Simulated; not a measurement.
**CaGe3N: one candidate of a structure search**

Aim: relax a trial structure of CaGe3N and see where it ends.

Program: an electronic-structure code. Level of theory: DFT PBE, scalar-relativistic, plane waves, PAW. These are calculated values, not measurements.

2 further runs of the same task are left out: 1 that didn't finish, 1 set aside as unsound or not needed.

### 1 Starting point

It takes space group Pm-3m (No. 221, cubic). The conventional cell has a = 4.243 Å, b = 4.243 Å, c = 4.243 Å, α = 90.00°, β = 90.00°, γ = 90.00°. Around Ca (site symmetry m-3m) lie 12 Ge at 3.00 Å. Ge (site symmetry 4/mmm) has 2 N at 2.12 Å in its first shell of neighbours. Around N (site symmetry m-3m) lie 6 Ge at 2.12 Å.

As a file:

```cif
data_structure
_symmetry_space_group_name_H-M 'Pm-3m'
_symmetry_Int_Tables_number 221
_cell_length_a 4.2429
_cell_length_b 4.2429
_cell_length_c 4.2429
_cell_angle_alpha 90.000
_cell_angle_beta 90.000
_cell_angle_gamma 90.000
_cell_volume 76.38
loop_
_atom_site_label
_atom_site_type_symbol
_atom_site_symmetry_multiplicity
_atom_site_Wyckoff_symbol
_atom_site_fract_x
_atom_site_fract_y
_atom_site_fract_z
_atom_site_occupancy
Ca1 Ca 1 a 0.00000 0.00000 0.00000 1
Ge1 Ge 3 c 0.00000 0.50000 0.50000 1
N1 N 1 b 0.50000 0.50000 0.50000 1
```

The cell is invented: species swapped into a database cell of KCoF3 (Pm-3m, No. 221), with Ca on the K sites, N on the Co sites and Ge on the F sites. The dimensions are guesses.

### 2 A first look at the guess

input.yaml reads:

```yaml
crystal:
  lattice:
    - [4.24292373, 0.0, 0.0]
    - [0.0, 4.24292373, 0.0]
    - [0.0, 0.0, 4.24292373]
  atoms:
    - { symbol: Ca, position: [0.0, 0.0, 0.0] }
    - { symbol: Ge, position: [0.0, 0.5, 0.5] }
    - { symbol: Ge, position: [0.5, 0.0, 0.5] }
    - { symbol: Ge, position: [0.5, 0.5, 0.0] }
    - { symbol: "N", position: [0.5, 0.5, 0.5] }
basis:
  ecutwfc: 420
kpoints:
  mp_grid: { grid: [4, 4, 4] }
hamiltonian:
  xc: pbe
scf:
  occupations: { method: gaussian, width: 0.1 }
  lower_state_search: "off"
output:
  forces: true
  stress: true
  eigenvalues: true
```

Command:

```
$ dft run input.yaml --threads 1 --pin off --max-ram 2560MiB --backend cpu --events-out ev --progress --plain --runs-dir out
```

Output, shortened:

```text
Warning: RAYON_NUM_THREADS=1 ignored (pool sized by the plan → 1); use --threads N
[...]
Pseudopotentials: kind: paw
Pseudopotential: Ca, paw, valence charge 10, recommended cutoff 420 eV (normal), Ca.paw
Pseudopotential: Ge, paw, valence charge 14, recommended cutoff 420 eV (normal), Ge.paw
Pseudopotential: N, paw, valence charge 5, recommended cutoff 420 eV (normal), N.paw
Functional definition: PBE
[...]
Crystal: 5 atoms, lattice volume = 76.383 Å³
Basis set: ecut = 420 eV, 1503 PW (Γ), exchange–correlation on 60×60×60 points (8 copies of the dense FFT grid, shifted against one another)
Bands: 35, of which v1, the nominal top of the filled ones, is band 29 counted from 1 (28 counted from 0)
Symmetry: 48 space group operations
[...]
SCF converged after 8 iterations
Free energy (F): -15082.981271 eV
[...]
E sigma→0 (E₀):  -15082.963204 eV
Entropy (-TS):   -0.036134 eV (-7.227 meV/atom)
Fermi energy:    12.340440 eV
[...]
--- Forces (eV/Å), atoms counted from 1 ---
  atom   1  Ca    -0.00000000     0.00000000    -0.00000000
  atom   2  Ge     0.00000000    -0.00000000    -0.00000000
  atom   3  Ge     0.00000000    -0.00000000    -0.00000000
  atom   4  Ge     0.00000000     0.00000000     0.00000000
  atom   5  N      0.00000000    -0.00000000     0.00000000
[...]
--- Stress (GPa, compression-positive) ---
       17.671438       0.000000       0.000000
        0.000000      17.671438       0.000000
       -0.000000       0.000000      17.671438
  P = ⅓ Tr σ = 17.6714 GPa (176.714 kbar)
--- Band table (eV; the first three rows and the last of 10) ---
[...]
```

It took 3 s on 1 thread of Intel Xeon at 2.70GHz, shared host; peak memory 0.35 GiB.

From the probe: pressure 17.7 GPa, largest force 0.00 eV/Å, gap on this mesh none (metal). A guess like this is first relaxed loosely on the coarse mesh.

[end of part 1 of 3]
